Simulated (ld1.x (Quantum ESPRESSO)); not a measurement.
**A PAW potential for Fe, from input to tests**

Do these settings give a usable potential? It is generated, then checked for transferability, scattering, ghosts and hardness.

Program: ld1.x (Quantum ESPRESSO) 7.5. Reference atom: PBEsol, scalar-relativistic, spherical and spin-unpolarised. All values are calculated.

## 1. Settings

The settings as typed:

| Item | Value |
| --- | --- |
| element | iron (Fe, Z = 26) |
| type | PAW |
| frozen core | [Ar] |
| valence charge | 8 |
| reference configuration | 3d6 4s2 4p0 |
| partial waves | 4s (bound): rcut 2.70, rcutus 2.95 bohr; 4s channel at 1.5 Ry: rcut 2.70, rcutus 2.95 bohr; 4p (bound, empty): rcut 2.40, rcutus 3.35 bohr; 4p channel at 2.95 Ry: rcut 2.40, rcutus 3.35 bohr; 3d (bound): rcut 1.10, rcutus 1.20 bohr; 3d channel at 0.2 Ry: rcut 1.10, rcutus 1.20 bohr |
| local potential | all-electron potential smoothed inside 0.95 bohr (lloc = -1) |
| core correction | Bessel-smoothed model core inside 0.80 bohr |
| augmentation charge | PSQ, inside the norm-conserving radii |

The outer shells as boxes (Hund's rule for the drawing; the calculation is spin-unpolarised):

```
[Ar] core
3d [↑↓][↑ ][↑ ][↑ ][↑ ]
4s [↑↓]
4p [  ][  ][  ]
```

## 2. Generation

Contents of Fe.in:

```
 &input
   title='Fe', zed=26., rel=1, dft='PBESOL', iswitch=3,
   config='[Ar] 3d6 4s2 4p0',
   nld=3, rlderiv=3.65, eminld=-3.0, emaxld=5.0, deld=0.02
 /
 &inputp
   pseudotype=3, lpaw=.true., tm=.true., lloc=-1, rcloc=0.95,
   nlcc=.true., new_core_ps=.true., rcore=0.80,
   which_augfun='PSQ', rmatch_augfun_nc=.true.,
   file_pseudopw='Fe.UPF', file_wfcaegen='ae.wfc', file_wfcncgen='nc.wfc', file_beta='beta', file_chi='chi', file_wfcusgen='us.wfc'
 /
6
4S  1  0   2.00   0.00  2.70  2.95  0.0
4S  1  0   0.00   1.50  2.70  2.95  0.0
4P  2  1   0.00   0.00  2.40  3.35  0.0
4P  2  1   0.00   2.95  2.40  3.35  0.0
3D  3  2   6.00   0.00  1.10  1.20  0.0
3D  3  2   0.00   0.20  1.10  1.20  0.0
 &test
   configts(1)='3d6 4s2 4p0'
 /
```

Run with:

```bash
$ ld1.x < Fe.in > Fe.out
```

What the program wrote to Fe.out (without the banner and most projector matrices):

```text
     Program LD1 v.7.5
     --------------------------- All-electron run ----------------------------

     Fe
     scalar relativistic calculation

     atomic number is 26.00
     dft =PBESOL   lsd =0 sic =0 latt =0  beta=0.20 tr2=1.0E-14
     Exchange-correlation= PBESOL
                           (   1   4  10   8   0   0   0)
     mesh =1191 r(mesh) = 101.18024 a.u. xmin = -7.00 dx = 0.01250
     1 Ry =  13.60569312 eV, c = 137.03599908

     n l     nl                  e(Ry)          e(Ha)          e(eV)
     1 0     1S 1( 2.00)      -513.8799      -256.9400     -6991.6928
     2 0     2S 1( 2.00)       -60.1837       -30.0918      -818.8409
     2 1     2P 1( 6.00)       -51.3016       -25.6508      -697.9943
     3 0     3S 1( 2.00)        -6.8917        -3.4458       -93.7661
     3 1     3P 1( 6.00)        -4.4043        -2.2022       -59.9241
     3 2     3D 1( 6.00)        -0.5534        -0.2767        -7.5291
     4 0     4S 1( 2.00)        -0.3903        -0.1952        -5.3104
     4 1     4P 1( 0.00)        -0.0955        -0.0477        -1.2992

     final scf error:  3.2E-15 reached in  33 iterations

     Etot =   -2542.526533 Ry,   -1271.263267 Ha,  -34592.835771 eV

     Ekin =    2572.635545 Ry,    1286.317773 Ha,   35002.489744 eV
     Encl =   -6082.404145 Ry,   -3041.202072 Ha,  -82755.324243 eV
     Eh   =    1075.906622 Ry,     537.953311 Ha,   14638.455326 eV
     Exc  =    -108.664556 Ry,     -54.332278 Ha,   -1478.456598 eV

     normalization and overlap integrals

     s(1S/1S) =  1.000000  <r> =   0.0585  <r2> =    0.0046  r(max) =   0.0385
     s(2S/2S) =  1.000000  <r> =   0.2672  <r2> =    0.0843  r(max) =   0.2213
     s(2P/2P) =  1.000000  <r> =   0.2357  <r2> =    0.0683  r(max) =   0.1790
     s(3S/3S) =  1.000000  <r> =   0.8113  <r2> =    0.7603  r(max) =   0.6990
     s(3P/3P) =  1.000000  <r> =   0.8582  <r2> =    0.8698  r(max) =   0.7167
     s(3D/3D) =  1.000000  <r> =   1.1413  <r2> =    1.7660  r(max) =   0.7078
     s(4S/4S) =  1.000000  <r> =   2.9755  <r2> =   10.3099  r(max) =   2.4095
     s(4P/4P) =  1.000000  <r> =   4.4149  <r2> =   23.5862  r(max) =   3.2933

     ------------------------ End of All-electron run ------------------------

     --------------------- Generating PAW atomic setup --------------------

      Generating local potential from pseudized AE potential:
      Matching radius rcloc =   0.9500

      Local pseudo, rcloc= 0.944 Estimated cut-off energy=    27.76 Ry

      Computing core charge for nlcc:

       r > 0.80 : true rho core
      Core charge pseudized with two Bessel functions
      Integrated core pseudo-charge :   9.74
      Wfc-us  4S rcutus= 2.980  Estimated cut-off energy=     5.31 Ry
      Wfc-us  4S rcutus= 2.980  Estimated cut-off energy=    11.34 Ry
      Wfc-us  4P rcutus= 3.377  Estimated cut-off energy=     6.58 Ry
      Wfc-us  4P rcutus= 3.377  Estimated cut-off energy=     6.77 Ry
      Wfc-us  3D rcutus= 1.212  Estimated cut-off energy=    78.01 Ry
      Wfc-us  3D rcutus= 1.212  Estimated cut-off energy=    82.05 Ry

     Required augmentation: PSQ   radius:    3.350000

     Q pseudized with Bessel functions
     Expected ecutrho=     329.4198 due to l1=  2   l2=  2

     Estimated PAW energy = -138.650625 Ryd

     The PAW screened D coefficients
     1.94223     1.87052     0.00000     0.00000     0.00000     0.00000
     1.87052     1.92616     0.00000     0.00000     0.00000     0.00000
     0.00000     0.00000     0.19898     0.32353     0.00000     0.00000
     0.00000     0.00000     0.32353     0.67700     0.00000     0.00000
     0.00000     0.00000     0.00000     0.00000    -1.21942    -0.74818
     0.00000     0.00000     0.00000     0.00000    -0.74818    -0.45280

     The PAW descreened D coefficients (US)
     0.32776    -0.05215     0.00000     0.00000     0.00000     0.00000
    -0.05215     0.49289     0.00000     0.00000     0.00000     0.00000
     0.00000     0.00000     0.09195    -2.05534     0.00000     0.00000
     0.00000     0.00000    -2.05534    -0.78083     0.00000     0.00000
     0.00000     0.00000     0.00000     0.00000     4.99107     3.39661
     0.00000     0.00000     0.00000     0.00000     3.39661     4.73447

     ------------------- End of pseudopotential generation -------------------

     [... the all-electron block is printed once more ...]


     Computing logarithmic derivative in   3.66260
     Computing logarithmic derivative in   3.66260
     Computing the partial wave expansion
     R is outside the sphere for l=    0 j= 0.00
     R is outside the sphere for l=    0 j= 0.00
     R is outside the sphere for l=    1 j= 0.00
     R is outside the sphere for l=    1 j= 0.00
     R is outside the sphere for l=    2 j= 0.00
     R is outside the sphere for l=    2 j= 0.00

     ---------------------- Testing the pseudopotential ----------------------

     Fe
     scalar relativistic calculation

     atomic number is 26.00   valence charge is  8.00
     dft = SLA  PW   PSX  PSC   lsd =0 sic =0 latt =0  beta=0.20 tr2=1.0E-14
     mesh =1191 r(mesh) = 101.18024 xmin = -7.00 dx = 0.01250

     n l     nl             e AE (Ry)        e PS (Ry)    De AE-PS (Ry)
     3 2     3D   1( 6.00)       -0.55338       -0.55339        0.00001
     1 0     4S   1( 2.00)       -0.39031       -0.39031        0.00000
     2 1     4P   1( 0.00)       -0.09549       -0.09549        0.00000

     eps = 1.8E-15  iter =  4

     Etot =   -2542.526533 Ry,   -1271.263267 Ha,  -34592.835771 eV
     Etotps =  -138.650650 Ry,     -69.325325 Ha,   -1886.438201 eV

     Ekin =      89.426249 Ry,      44.713125 Ha,    1216.706106 eV
     Encl =    -159.746952 Ry,     -79.873476 Ha,   -2173.468004 eV
     Ehrt =      40.334597 Ry,      20.167298 Ha,     548.780146 eV
     Ecxc =    -108.664545 Ry,     -54.332272 Ha,   -1478.456449 eV
     (Ecc =     -18.182390 Ry,      -9.091195 Ha,    -247.384023 eV)

     ---------------------- End of pseudopotential test ----------------------
```

Run time: 1.3 s. Hardware: 1 thread of Neoverse-V2, shared host. (Generation and the later configuration tests together.)

All-electron and pseudo partial waves u(r) = r·R(r), from the program's wave files:

| r (bohr) | 4s AE | 4s PS |
| --- | --- | --- |
| 0.168 | 0.1633 | 0.0852 |
| 0.335 | -0.0274 | 0.1682 |
| 0.503 | -0.2402 | 0.2481 |
| 0.670 | -0.2615 | 0.3226 |
| 0.838 | -0.1545 | 0.3911 |
| 1.005 | 0.0005 | 0.4519 |
| 1.172 | 0.1575 | 0.5045 |
| 1.340 | 0.2962 | 0.5487 |
| 1.508 | 0.4084 | 0.5842 |
| 1.675 | 0.4934 | 0.6108 |
| 1.842 | 0.5546 | 0.6292 |
| 2.010 | 0.5956 | 0.6400 |
| 2.178 | 0.6195 | 0.6437 |
| 2.345 | 0.6295 | 0.6411 |
| 2.512 | 0.6284 | 0.6329 |
| 2.680 | 0.6186 | 0.6198 |
| 2.848 | 0.6020 | 0.6021 |
| 3.015 | 0.5806 | 0.5806 |
| 3.182 | 0.5556 | 0.5556 |
| 3.350 | 0.5280 | 0.5280 |
| 3.518 | 0.4988 | 0.4988 |
| 3.685 | 0.4691 | 0.4691 |
| 3.852 | 0.4392 | 0.4392 |
| 4.020 | 0.4095 | 0.4095 |
| 4.188 | 0.3805 | 0.3805 |
| 4.355 | 0.3528 | 0.3528 |

## 3. Testing the new file in other configurations

Contents of Fe.test.in:

```
 &input
   title='Fe', zed=26., rel=1, dft='PBESOL', iswitch=2,
   config='[Ar] 3d6 4s2 4p0'
 /
 &test
   file_pseudo='Fe.UPF', nconf=8,
   configts(1)='3d6 4s2 4p0',
   configts(2)='3d6 4s1 4p0',
   configts(3)='3d6 4s0 4p0',
   configts(4)='3d5 4s0 4p0',
   configts(5)='3d5 4s2 4p1',
   configts(6)='3d6 4s1 4p1',
   configts(7)='3d6 4s0 4p1',
   configts(8)='3d4 4s0 4p0'
 /
```

Run with:

```bash
$ ld1.x < Fe.test.in > Fe.test.out
```

Fe.test.out, the pseudopotential blocks:

```text
     ---------------------- Testing the pseudopotential ----------------------

     Fe
     scalar relativistic calculation

     atomic number is 26.00   valence charge is  8.00
     dft =SLA  PW   PSX  PSC   lsd =0 sic =0 latt =0  beta=0.20 tr2=1.0E-14
     mesh =1191 r(mesh) = 101.18024 xmin = -7.00 dx = 0.01250

     n l     nl             e AE (Ry)        e PS (Ry)    De AE-PS (Ry)
     3 2     3D   1( 6.00)       -0.55338       -0.55339        0.00001
     1 0     4S   1( 2.00)       -0.39031       -0.39031        0.00000
     2 1     4P   1( 0.00)       -0.09549       -0.09549        0.00000

     eps = 1.8E-15  iter =  4

     Etot =   -2542.526533 Ry,   -1271.263267 Ha,  -34592.835771 eV
     Etotps =  -138.650650 Ry,     -69.325325 Ha,   -1886.438201 eV

     Ekin =      89.426249 Ry,      44.713125 Ha,    1216.706106 eV
     Encl =    -159.746952 Ry,     -79.873476 Ha,   -2173.468004 eV
     Ehrt =      40.334597 Ry,      20.167298 Ha,     548.780146 eV
     Ecxc =    -108.664545 Ry,     -54.332272 Ha,   -1478.456449 eV
     (Ecc =     -18.182390 Ry,      -9.091195 Ha,    -247.384023 eV)

     ---------------------- End of pseudopotential test ----------------------

     ---------------------- Testing the pseudopotential ----------------------

     Fe
     scalar relativistic calculation

     atomic number is 26.00   valence charge is  8.00
     dft =SLA  PW   PSX  PSC   lsd =0 sic =0 latt =0  beta=0.20 tr2=1.0E-14
     mesh =1191 r(mesh) = 101.18024 xmin = -7.00 dx = 0.01250

     n l     nl             e AE (Ry)        e PS (Ry)    De AE-PS (Ry)
     3 2     3D   1( 6.00)       -1.17477       -1.17347       -0.00131
     1 0     4S   1( 1.00)       -0.90596       -0.90643        0.00047
     2 1     4P   1( 0.00)       -0.53612       -0.53619        0.00007

     eps = 7.4E-15  iter = 10

     Etot =   -2541.883795 Ry,   -1270.941898 Ha,  -34584.090870 eV
     Etotps =  -138.007620 Ry,     -69.003810 Ha,   -1877.689325 eV
     dEtot_ae =       0.642738 Ry
     dEtot_ps =       0.643031 Ry,   Delta E=      -0.000292 Ry

     Ekin =      89.094881 Ry,      44.547440 Ha,    1212.197604 eV
     Encl =    -154.516328 Ry,     -77.258164 Ha,   -2102.301740 eV
     Ehrt =      35.715885 Ry,      17.857943 Ha,     485.939377 eV
     Ecxc =    -108.302058 Ry,     -54.151029 Ha,   -1473.524566 eV
     (Ecc =     -18.182390 Ry,      -9.091195 Ha,    -247.384023 eV)

     ---------------------- End of pseudopotential test ----------------------

     ---------------------- Testing the pseudopotential ----------------------

     Fe
     scalar relativistic calculation

     atomic number is 26.00   valence charge is  8.00
     dft =SLA  PW   PSX  PSC   lsd =0 sic =0 latt =0  beta=0.20 tr2=1.0E-14
     mesh =1191 r(mesh) = 101.18024 xmin = -7.00 dx = 0.01250

     n l     nl             e AE (Ry)        e PS (Ry)    De AE-PS (Ry)
     3 2     3D   1( 6.00)       -1.88776       -1.88584       -0.00192
     1 0     4S   1( 0.00)       -1.46946       -1.47028        0.00081
     2 1     4P   1( 0.00)       -1.03466       -1.03382       -0.00084

     eps = 1.3E-15  iter =  9

     Etot =   -2540.699320 Ry,   -1270.349660 Ha,  -34567.975261 eV
     Etotps =  -136.822332 Ry,     -68.411166 Ha,   -1861.562664 eV
     dEtot_ae =       1.827214 Ry
     dEtot_ps =       1.828318 Ry,   Delta E=      -0.001104 Ry

     Ekin =      88.053306 Ry,      44.026653 Ha,    1198.026264 eV
     Encl =    -147.988836 Ry,     -73.994418 Ha,   -2013.490682 eV
     Ehrt =      31.039077 Ry,      15.519538 Ha,     422.308152 eV
     Ecxc =    -107.925880 Ry,     -53.962940 Ha,   -1468.406397 eV
     (Ecc =     -18.182390 Ry,      -9.091195 Ha,    -247.384023 eV)

     ---------------------- End of pseudopotential test ----------------------

     ---------------------- Testing the pseudopotential ----------------------

     Fe
     scalar relativistic calculation

     atomic number is 26.00   valence charge is  8.00
     dft =SLA  PW   PSX  PSC   lsd =0 sic =0 latt =0  beta=0.20 tr2=1.0E-14
     mesh =1191 r(mesh) = 101.18024 xmin = -7.00 dx = 0.01250

     n l     nl             e AE (Ry)        e PS (Ry)    De AE-PS (Ry)
     3 2     3D   1( 5.00)       -3.17346       -3.22076        0.04730  !
     1 0     4S   1( 0.00)       -2.27969       -2.29008        0.01039  !
     2 1     4P   1( 0.00)       -1.75335       -1.76988        0.01653  !

     eps = 9.0E-15  iter = 17

     Etot =   -2538.186606 Ry,   -1269.093303 Ha,  -34533.788044 eV
     Etotps =  -134.290766 Ry,     -67.145383 Ha,   -1827.118945 eV
     dEtot_ae =       4.339928 Ry
     dEtot_ps =       4.359885 Ry,   Delta E=      -0.019957 Ry

     Ekin =      82.386342 Ry,      41.193171 Ha,    1120.923293 eV
     Encl =    -133.636545 Ry,     -66.818272 Ha,   -1818.217819 eV
     Ehrt =      23.529174 Ry,      11.764587 Ha,     320.130726 eV
     Ecxc =    -106.569738 Ry,     -53.284869 Ha,   -1449.955145 eV
     (Ecc =     -18.182390 Ry,      -9.091195 Ha,    -247.384023 eV)

     ---------------------- End of pseudopotential test ----------------------
```

4 tests gave no usable energy difference (3d5 4s2 4p1; 3d6 4s1 4p1; 3d6 4s0 4p1; 3d4 4s0 4p0); the test run stopped with "negative rho".

Energies count from the reference configuration 3d6 4s2 4p0; the error is all-electron less pseudo.

```csv
valence configuration,charge,ΔE all-electron (eV),error AE − PS (meV)
3d6 4s1 4p0,+1,8.745,-4.0
3d6 4s0 4p0,+2,24.861,-15
3d5 4s0 4p0,+3,59.048,-272
```

## 4. Scattering by logarithmic derivatives

Taken from the files of the generation run. The phase is arctan(r·u′/u) with u = r·R, unwrapped, with energies in Ry. A pole is an energy at which the radial function vanishes at the test radius. The pseudo phase is shifted by a multiple of π to meet the all-electron one at the reference energy. Levels narrower than the energy grid can be missing from the poles. Left out: s, where the overlap operator is not positive , so their phases aren't trusted. The last column is the largest difference on the grid between −1 and +1 Ry.

| channel | radius (bohr) | reference (Ry) | poles AE | poles PS | window around the reference with phases within 0.05 rad (Ry) | largest difference near zero (rad) |
| --- | --- | --- | --- | --- | --- | --- |
| p | 3.66 | -0.10 | 0.68, 4.34 | -1.71, 0.68, 4.30 | above -1.7 | 0.001 |
| d | 3.66 | -0.55 | -0.53, 1.83 | -0.53, 1.83 | the whole range | 0.000 |

Phases (rad) along the scan:

| E (Ry) | p AE | p PS | d AE | d PS |
| --- | --- | --- | --- | --- |
| -3.00 | 1.406 | 4.546 | 1.416 | 1.416 |
| -2.52 | 1.389 | 4.529 | 1.402 | 1.402 |
| -2.04 | 1.365 | 4.503 | 1.384 | 1.384 |
| -1.56 | 1.328 | 1.334 | 1.358 | 1.358 |
| -1.08 | 1.262 | 1.264 | 1.315 | 1.315 |
| -0.60 | 1.091 | 1.091 | 0.945 | 0.945 |
| -0.12 | -0.097 | -0.097 | -1.948 | -1.948 |
| 0.36 | -1.413 | -1.413 | -2.353 | -2.353 |
| 0.84 | -1.622 | -1.623 | -4.012 | -4.012 |
| 1.32 | -1.754 | -1.756 | -4.553 | -4.553 |
| 1.80 | -1.989 | -1.994 | -4.706 | -4.706 |
| 2.28 | -3.257 | -3.272 | -4.804 | -4.805 |
| 2.76 | -4.371 | -4.371 | -4.931 | -4.931 |
| 3.24 | -4.568 | -4.569 | -5.329 | -5.333 |
| 3.72 | -4.650 | -4.651 | -7.221 | -7.228 |
| 4.20 | -4.700 | -4.703 | -7.650 | -7.651 |
| 4.68 | -4.740 | -4.747 | -7.761 | -7.762 |

## 5. Cutoff and ghost test in a Bessel basis

This step uses the generator's waves and projectors in a separate script. Basis: spherical Bessel functions vanishing at 20 bohr, q² up to the cutoff; potential fixed at the reference.

No cutoffs are read. The overlap operator is not positive in s (lowest eigenvalue -0.671), so the test is not defined there. Ghost test: ghost state, bound below the all-electron valence or empty levels of the same l: p at -23.4 eV (s not tested).

## 6. Results

| quantity | value |
| --- | --- |
| cutoffs | not determined |
| bound ghosts | p at -23.37 eV |
| largest test error (AE − PS) | -272 meV, for 3d5 4s0 4p0 (4 tests unsolved) |
| largest phase difference near zero energy, channels read | 0.001 rad |
| lowest eigenvalue of the overlap (Bessel basis) | -0.671 (s) |
| density cutoff estimated by the generator | 329 Ry |

In words: It has a bound ghost (p), a state that the atom doesn't have, and that rules the file out. The overlap operator is not positive definite in s, so a plane-wave run would break down once the basis is large enough. The worst unpolarised test, 3d5 4s0 4p0, is off by 272 meV on 59.0 eV; by total energies transferability rates as poor. That test lies far up in energy; among those under 40 eV, nearer to bonding, the largest error is 15 meV. The test run broke off, so later configurations gave nothing; the verdict rests on few tests. No cutoffs are read. Near zero energy the phases of the channels with partial waves that could be evaluated agree within 0.001 rad. The pseudo curves have a pole with no partner nearby in the atom's: p at -1.71 Ry. These are tests on the free atom; a crystal test is still owed.
